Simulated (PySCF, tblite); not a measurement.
**C4H10Ge2OSi: geometry, infrared bands and NMR shifts**

Wanted: the infrared bands and NMR shifts of C4H10Ge2OSi (`C#[C][Ge@H]1[CH2]OC[SiH2][GeH2]1`), by calculation.

The runs use tblite 0.8.0 and PySCF 2.14.0, with density-fitted response routines of our own; the level of theory stands in each step. All values are computed, except where a source is named. Atoms are numbered from 0 throughout.

**1. The molecule as given**

18 atoms, charge 0, multiplicity 1; geometry from: force field or distance geometry start.

Bonds of the start (Å): C0–C1 1.21, C1–Ge2 1.85, Ge2–C3 1.97, C3–O4 1.38, O4–C5 1.39, C5–Si6 1.90, Si6–Ge7 2.34, Ge7–Ge2 2.41, C0–H8 1.06, Ge2–H9 1.56, C3–H10 1.11, C3–H11 1.14, C5–H12 1.11, C5–H13 1.11, Si6–H14 1.48, Si6–H15 1.44, Ge7–H16 1.54, Ge7–H17 1.53.

**2. Geometry optimisation with GFN2-xTB**

The job: settings as JSON, then the geometry in Å.

```
{"job": {"kind": "relax", "xc": "GFN2-xTB", "basis": "xTB"}, "charge": 0, "multiplicity": 1}
C      3.756400    -1.299500     0.494100
C      2.749200    -1.005800    -0.117100
Ge     1.199000    -0.551000    -1.024800
C     -0.367600    -1.597700    -0.438300
O     -1.479600    -0.927700    -0.920100
C     -2.169600    -0.151700     0.008200
Si    -1.790600     1.691700    -0.264200
Ge     0.514000     1.730900    -0.644300
H      4.631300    -1.544800     1.042000
H      1.366100    -0.801800    -2.550900
H     -0.288900    -2.650200    -0.767400
H     -0.457200    -1.512200     0.691300
H     -3.253700    -0.262700    -0.223500
H     -1.939800    -0.445300     1.055200
H     -2.028900     2.334000     1.042900
H     -2.557200     2.254900    -1.344500
H      0.847900     2.524400    -1.919300
H      1.260300     2.220800     0.604400
```

Started as:

```
$ OMP_NUM_THREADS=1 python probes_run.py task.json out
```

This one command runs all jobs of the session in turn.

The program printed:

```text
step      E/eV     max force
  0    -631.22369    2.160
  1    -631.33691    4.037
  2    -631.39417    2.657
  3    -631.47683    0.577
  4    -631.51973    0.444
  5    -631.56221    0.717
  6    -631.57897    0.421
  7    -631.59627    0.269
  8    -631.61016    0.372
  9    -631.62459    0.422
 10    -631.63435    0.253
 11    -631.63952    0.174
 12    -631.64246    0.134
 13    -631.64479    0.127
 14    -631.64685    0.142
 15    -631.64838    0.110
 16    -631.64927    0.064
 17    -631.64984    0.052
 18    -631.65037    0.075
 19    -631.65099    0.086
 20    -631.65165    0.072
 21    -631.65224    0.060
 22    -631.65272    0.066
 23    -631.65307    0.059
 24    -631.65332    0.035
 25    -631.65351    0.035
 26    -631.65373    0.039
 27    -631.65399    0.059
 28    -631.65424    0.052
 29    -631.65439    0.024
 30    -631.65447    0.021
 31    -631.65454    0.025
 32    -631.65465    0.042
 33    -631.65482    0.051
 34    -631.65502    0.042
 35    -631.65516    0.026
 36    -631.65524    0.022
 37    -631.65529    0.019
 38    -631.65535    0.024
 39    -631.65545    0.031
 40    -631.65561    0.035
 41    -631.65582    0.040
 42    -631.65600    0.036
 43    -631.65613    0.026
 44    -631.65625    0.035
 45    -631.65642    0.043
 46    -631.65667    0.048
 47    -631.65695    0.043
 48    -631.65717    0.039
 49    -631.65732    0.030
 50    -631.65745    0.031
 51    -631.65762    0.042
 52    -631.65783    0.038
 53    -631.65801    0.034
 54    -631.65817    0.032
 55    -631.65831    0.026
 56    -631.65848    0.033
 57    -631.65862    0.031
 58    -631.65873    0.021
 59    -631.65882    0.021
 60    -631.65892    0.029
 61    -631.65906    0.036
 62    -631.65924    0.042
 63    -631.65940    0.033
 64    -631.65951    0.032
 65    -631.65959    0.029
 66    -631.65967    0.019
 67    -631.65976    0.024
 68    -631.65987    0.026
 69    -631.65998    0.033
 70    -631.66011    0.033
 71    -631.66024    0.029
 72    -631.66037    0.032
 73    -631.66050    0.028
 74    -631.66067    0.041
 75    -631.66090    0.048
 76    -631.66122    0.051
 77    -631.66163    0.053
 78    -631.66200    0.044
 79    -631.66223    0.030
 80    -631.66244    0.031
 81    -631.66265    0.032
 82    -631.66288    0.042
 83    -631.66306    0.033
 84    -631.66338    0.045
 85    -631.66380    0.049
 86    -631.66437    0.041
 87    -631.66459    0.033
 88    -631.66478    0.031
 89    -631.66495    0.032
 90    -631.66520    0.040
 91    -631.66548    0.043
 92    -631.66580    0.041
 93    -631.66612    0.040
 94    -631.66642    0.034
 95    -631.66665    0.048
 96    -631.66652    0.064
 97    -631.66697    0.035
 98    -631.66710    0.027
 99    -631.66760    0.052
100    -631.66784    0.044
101    -631.66825    0.043
102    -631.66843    0.027
103    -631.66854    0.036
104    -631.66862    0.028
105    -631.66874    0.034
106    -631.66889    0.030
107    -631.66902    0.025
108    -631.66908    0.026
109    -631.66916    0.025
110    -631.66923    0.023
111    -631.66932    0.025
112    -631.66939    0.018
113    -631.66945    0.015
114    -631.66949    0.018
115    -631.66955    0.020
116    -631.66966    0.031
117    -631.66981    0.037
118    -631.66996    0.041
119    -631.67004    0.017
120    -631.67009    0.023
121    -631.67014    0.019
122    -631.67030    0.029
123    -631.67044    0.040
124    -631.67069    0.049
125    -631.67086    0.037
126    -631.67099    0.020
127    -631.67106    0.018
128    -631.67113    0.018
129    -631.67121    0.017
130    -631.67132    0.021
131    -631.67147    0.021
132    -631.67160    0.018
133    -631.67167    0.020
134    -631.67171    0.019
135    -631.67175    0.018
136    -631.67182    0.016
137    -631.67192    0.020
138    -631.67202    0.022
139    -631.67211    0.020
140    -631.67217    0.019
141    -631.67221    0.019
142    -631.67228    0.019
143    -631.67241    0.026
144    -631.67260    0.029
145    -631.67282    0.028
146    -631.67301    0.025
147    -631.67314    0.021
148    -631.67323    0.019
149    -631.67335    0.025
150    -631.67348    0.027
151    -631.67362    0.026
152    -631.67375    0.022
153    -631.67385    0.021
154    -631.67393    0.021
155    -631.67410    0.027
156    -631.67439    0.042
157    -631.67485    0.053
158    -631.67548    0.082
159    -631.67573    0.110
160    -631.67612    0.150
161    -631.67702    0.209
162    -631.67816    0.086
163    -631.67925    0.096
164    -631.68143    0.215
165    -631.68260    0.117
166    -631.68295    0.140
167    -631.68418    0.129
168    -631.68586    0.091
169    -631.68734    0.054
170    -631.69057    0.109
171    -631.69209    0.093
172    -631.69332    0.078
173    -631.69302    0.260
174    -631.69450    0.203
175    -631.69547    0.083
176    -631.69620    0.053
177    -631.69712    0.073
178    -631.69807    0.093
179    -631.69891    0.129
180    -631.69928    0.113
181    -631.69987    0.055
182    -631.70057    0.074
183    -631.70159    0.147
184    -631.70256    0.107
185    -631.70332    0.080
186    -631.70436    0.100
187    -631.70477    0.203
188    -631.70549    0.072
189    -631.70575    0.050
190    -631.70606    0.031
191    -631.70633    0.032
192    -631.70659    0.049
193    -631.70682    0.046
194    -631.70708    0.068
195    -631.70737    0.050
196    -631.70770    0.048
197    -631.70801    0.038
198    -631.70831    0.042
199    -631.70853    0.032
200    -631.70867    0.028
201    -631.70876    0.026
202    -631.70885    0.029
203    -631.70895    0.028
204    -631.70908    0.030
205    -631.70922    0.034
206    -631.70934    0.029
207    -631.70944    0.023
208    -631.70952    0.025
209    -631.70960    0.019
210    -631.70966    0.019
211    -631.70971    0.010
212    -631.70974    0.009
```

Relaxation path: (not every step is listed)

```
step  energy from step 0 (eV)  largest force (eV/Å)
   0                   0.0000                2.1604
   1                  -0.1132                4.0367
   2                  -0.1705                2.6570
   3                  -0.2531                0.5774
   4                  -0.2960                0.4438
   5                  -0.3385                0.7167
   6                  -0.3553                0.4214
   7                  -0.3726                0.2691
   8                  -0.3865                0.3720
  27                  -0.4303                0.0589
  46                  -0.4330                0.0480
  65                  -0.4359                0.0286
  84                  -0.4397                0.0454
 103                  -0.4448                0.0356
 122                  -0.4466                0.0287
 141                  -0.4485                0.0191
 160                  -0.4524                0.1497
 179                  -0.4752                0.1290
 198                  -0.4846                0.0419
 207                  -0.4857                0.0229
 208                  -0.4858                0.0249
 209                  -0.4859                0.0186
 210                  -0.4860                0.0190
 211                  -0.4860                0.0105
 212                  -0.4860                0.0090
```

Distances of close pairs at the start and the end, largest changes first:

```
   bond  before (Å)  after (Å)  change (Å)
 C1–Ge2       1.853      1.912      +0.058
 Ge2–C3       1.973      2.018      +0.045
 C3–H11       1.136      1.097      -0.040
  O4–C5       1.393      1.428      +0.036
 Ge2–H9       1.556      1.523      -0.033
  C3–O4       1.385      1.414      +0.029
Ge7–H16       1.538      1.514      -0.024
Si6–H15       1.439      1.463      +0.024
```

The next job starts from the end point, and lists it.

**3. Vibrational analysis with GFN2-xTB**

The job: settings as JSON, then the geometry in Å.

```
{"job": {"kind": "ir", "xc": "GFN2-xTB", "basis": "xTB"}, "charge": 0, "multiplicity": 1}
C      2.786179    -1.086230     1.401374
C      2.237619    -0.877740     0.350306
Ge     1.255726    -0.476791    -1.240046
C     -0.439769    -1.570918    -1.190447
O     -1.542411    -0.722063    -0.938189
C     -1.634448    -0.231402     0.400086
Si    -1.519990     1.669155     0.227051
Ge     0.362008     1.769316    -1.188316
H      3.285493    -1.283476     2.307966
H      2.158586    -0.974084    -2.361104
H     -0.634468    -2.006905    -2.172371
H     -0.407723    -2.389314    -0.461036
H     -2.573116    -0.594441     0.829445
H     -0.818466    -0.630607     1.011682
H     -1.358120     2.295591     1.543920
H     -2.736653     2.155955    -0.423989
H      0.113322     2.232139    -2.608406
H      1.457474     2.728132    -0.764345
```

The program printed:

```text
mode    cm-1     km/mol
  1      27.0      0.14
  2      57.3      1.27
  3      63.9      1.04
  4     107.4      3.47
  5     118.9      1.04
  6     211.8      7.40
  7     222.3     13.58
  8     239.1      5.64
  9     263.3     21.61
 10     276.6      9.38
 11     286.5      9.86
 12     350.4     10.26
 13     400.3      6.23
 14     422.0     27.19
 15     488.8     44.12
 16     494.8    391.82
 17     527.7    108.10
 18     534.9     75.93
 19     571.0     14.73
 20     608.5    100.82
 21     630.7     47.43
 22     632.5    178.37
 23     667.8     51.24
 24     682.7     91.80
 25     730.0     31.57
 26     742.4    149.42
 27     753.6    200.65
 28     785.3    102.72
 29     863.9    228.51
 30     937.6     11.78
 31    1066.5     62.87
 32    1179.3     21.78
 33    1227.9     18.82
 34    1236.8     20.98
 35    1270.7      8.68
 36    1442.3      1.47
 37    1459.5      1.43
 38    1814.2    660.23
 39    1842.6    339.20
 40    1912.6    532.90
 41    2172.3      9.28
 42    2211.0    302.13
 43    2248.8    288.01
 44    2873.4     48.98
 45    2905.0     48.71
 46    2920.0     34.13
 47    2953.0     34.25
 48    3336.0      0.26
```

Which atoms move in the most intense modes:

```
cm⁻¹  km/mol                                  atoms
 495   391.8                      H9 47 %, H17 20 %
 754   200.7  H14 27 %, H15 25 %, H10 11 %, C3 10 %
 864   228.5                     H17 48 %, H16 47 %
1814   660.2                                H9 95 %
1843   339.2                     H17 52 %, H16 43 %
1913   532.9                     H16 54 %, H17 44 %
2211   302.1                               H14 96 %
2249   288.0                               H15 96 %
```

**4. NMR shieldings: PBE0/pcSseg-1**

The job, as its differences from that of step 3:

```diff
@@ -1,2 +1,2 @@
-{"job": {"kind": "ir", "xc": "GFN2-xTB", "basis": "xTB"}, "charge": 0, "multiplicity": 1}
+{"job": {"kind": "nmr", "xc": "PBE0", "basis": "pcSseg-1"}, "charge": 0, "multiplicity": 1}
 C      2.786179    -1.086230     1.401374
```

Method: GIAO PBE0/pcSseg-1 NMR shielding, non-relativistic, gas phase.

The program printed:

```text
coarse grid: 71864 points
cycle   1  E = -4675.5409903060  dE = -5.032e-01  |g| = 1.316e+00  |ddm| = 4.257e+00
cycle   2  E = -4675.4174459512  dE =  1.235e-01  |g| = 1.476e+00  |ddm| = 1.873e+00
cycle   3  E = -4675.6783398295  dE = -2.609e-01  |g| = 2.665e-01  |ddm| = 1.357e+00
cycle   4  E = -4675.6900465499  dE = -1.171e-02  |g| = 8.999e-02  |ddm| = 2.603e-01
cycle   5  E = -4675.6911848835  dE = -1.138e-03  |g| = 1.617e-02  |ddm| = 8.273e-02
cycle   6  E = -4675.6912272518  dE = -4.237e-05  |g| = 9.036e-03  |ddm| = 2.002e-02
cycle   7  E = -4675.6912456931  dE = -1.844e-05  |g| = 2.628e-03  |ddm| = 7.566e-03
cycle   8  E = -4675.6912476765  dE = -1.983e-06  |g| = 3.057e-04  |ddm| = 3.455e-03
final grid: 147768 points
cycle   9  E = -4675.6912460423  dE = -1.204e-07  |g| = 3.036e-04  |ddm| = 2.937e-03
cycle  10  E = -4675.6912460298  dE =  1.245e-08  |g| = 4.001e-04  |ddm| = 7.132e-04
cycle  11  E = -4675.6912460610  dE = -3.122e-08  |g| = 1.057e-04  |ddm| = 3.732e-04
cycle  12  E = -4675.6912460637  dE = -2.681e-09  |g| = 2.277e-05  |ddm| = 8.118e-05
cycle  13  E = -4675.6912460638  dE = -1.219e-10  |g| = 5.449e-06  |ddm| = 2.209e-05
converged SCF energy = -4675.6912460638

GIAO shielding tensors (ppm)
atom      isotropic    diamagn.    paramagn.     s11        s22        s33       span
  0 C       81.099     260.528    -179.429     -1.847      2.767    242.375    244.222
  1 C       94.731     269.721    -174.990     -7.911     -1.167    293.270    301.180
  2 Ge    1519.858    2756.005   -1236.147   1441.785   1521.737   1596.053    154.267
  3 C      112.206     246.405    -134.199     76.422     92.615    167.582     91.160
  4 O      322.518     397.011     -74.493    288.751    310.448    368.356     79.605
  5 C      126.477     252.021    -125.545     87.053    103.055    189.322    102.269
  6 Si     418.998     879.649    -460.651    383.177    418.963    454.855     71.678
  7 Ge    1717.281    2756.147   -1038.866   1679.212   1711.625   1761.008     81.796
  8 H       29.640      33.739      -4.099     24.330     24.425     40.164     15.834
  9 H       26.925      27.584      -0.659     19.688     21.876     39.211     19.523
 10 H       27.337      29.048      -1.711     21.464     26.787     33.762     12.298
 11 H       27.741      29.762      -2.021     21.625     28.265     33.333     11.708
 12 H       27.378      29.550      -2.172     23.018     25.549     33.567     10.549
 13 H       28.513      32.827      -4.314     25.884     27.204     32.451      6.567
 14 H       27.395      28.246      -0.851     23.593     24.338     34.255     10.662
 15 H       27.440      28.101      -0.661     23.780     24.641     33.900     10.119
 16 H       28.195      29.051      -0.856     21.410     21.920     41.253     19.843
 17 H       28.339      28.919      -0.580     21.447     22.699     40.871     19.425
```

Run time: 2 min. Hardware: 1 thread of Arm Neoverse N1, shared host; peak memory 1.2 GiB.

Shifts follow as δ = σ(reference) − σ, with reference shieldings (ppm) from runs at the same level and on the same kind of geometry: 1H TMS 31.72, 13C TMS 186.9, 29Si TMS 349.2, 17O H2O 336.1, 73Ge GeMe4 1331. The references are single molecules in the gas phase, so shifts against H2O, NH3, PH3, H3PO4 or CFCl3 are not on the usual liquid scales and can be off by tens of ppm.

```
atoms                                                      environment  σ (ppm)  δ (ppm)
   C0                                           terminal alkyne carbon     81.1    105.8
   C1                                                    alkyne carbon     94.7     92.2
   C3                                       sp3 CH2 bonded to Ge and O    112.2     74.7
   C5                                       sp3 CH2 bonded to O and Si    126.5     60.4
   H9  hydrogen on a germanium bonded to 2 C, Ge, in a 6-membered ring    26.93     4.79
  H10                        hydrogen on an sp3 CH2 bonded to Ge and O    27.34     4.38
  H12                        hydrogen on an sp3 CH2 bonded to O and Si    27.38     4.34
  H14      hydrogen on a silicon bonded to C, Ge, in a 6-membered ring    27.40     4.32
  H15      hydrogen on a silicon bonded to C, Ge, in a 6-membered ring    27.44     4.28
  H11                        hydrogen on an sp3 CH2 bonded to Ge and O    27.74     3.98
  H16   hydrogen on a germanium bonded to Ge, Si, in a 6-membered ring    28.19     3.52
  H17   hydrogen on a germanium bonded to Ge, Si, in a 6-membered ring    28.34     3.38
  H13                        hydrogen on an sp3 CH2 bonded to O and Si    28.51     3.20
   H8                             hydrogen on a terminal alkyne carbon    29.64     2.08
  Ge2             germanium bonded to 2 C, Ge, H, in a 6-membered ring     1520     -189
  Ge7            germanium bonded to Ge, Si, 2 H, in a 6-membered ring     1717     -386
   O4                                                     ether oxygen    322.5     13.6
  Si6               silicon bonded to C, Ge, 2 H, in a 6-membered ring    419.0    -69.8
```

Charges from the same density, by scheme (e):

```
atoms  Mulliken    IAO  Hirshfeld  ESP fit
   C0     -0.33  -0.21      -0.11    -0.35
   C1     -0.15  -0.29      -0.17    -0.17
  Ge2      0.42   0.52       0.28     0.32
   C3     -0.13  -0.28      -0.08    -0.12
   O4     -0.52  -0.40      -0.14    -0.31
   C5     -0.25  -0.32      -0.09    -0.19
  Si6      0.57   0.50       0.25     0.35
  Ge7     -0.21   0.08       0.14     0.00
```

Mayer bond orders: C0–C1 2.69, C1–Ge2 0.76, Ge2–C3 0.93, C3–O4 0.90, O4–C5 0.85, C5–Si6 0.91, Si6–Ge7 0.86, Ge7–Ge2 0.92.

Ring of atoms Ge2, C3, O4, C5, Si6, Ge7: NICS(0) -2.4, NICS(1) -3.2, NICS(1)zz 4.3 ppm (means of both faces; NICS(1) differs between them: -4.5 and -1.9).

**5. Outcome**

```
                                 quantity                                                           value
strongest single infrared mode (GFN2-xTB)                                           1814 cm⁻¹, 660 km/mol
             zero-point energy (GFN2-xTB)                                                   71.2 kcal/mol
   13C shifts against TMS (PBE0/pcSseg-1)                                     105.8, 92.2, 74.7, 60.4 ppm
    1H shifts against TMS (PBE0/pcSseg-1)  4.79, 4.38, 4.34, 4.32, 4.28, 3.98, 3.52, 3.38, 3.20, 2.08 ppm
73Ge shifts against GeMe4 (PBE0/pcSseg-1)                                                  -189, -386 ppm
   17O shifts against H2O (PBE0/pcSseg-1)                                                        13.6 ppm
  29Si shifts against TMS (PBE0/pcSseg-1)                                                       -69.8 ppm
```

What this shows: Relaxing lowered the energy by 0.486 eV in 212 steps; the close pair that moved most is C1–Ge2, from 1.853 to 1.912 Å. All 48 modes are real, so the xTB geometry is a minimum. The strongest single mode, at 1814 cm⁻¹, moves mainly H9. GFN2-xTB is a fitted tight-binding method: band positions and strengths are rough. Its intensities can rank the bands wrongly. At PBE0/pcSseg-1: Shielding is most anisotropic at C1 (span 301 ppm, paramagnetic term -175 ppm). Spin-orbit coupling is left out, which matters for shieldings and couplings at and beside the heavy atoms.
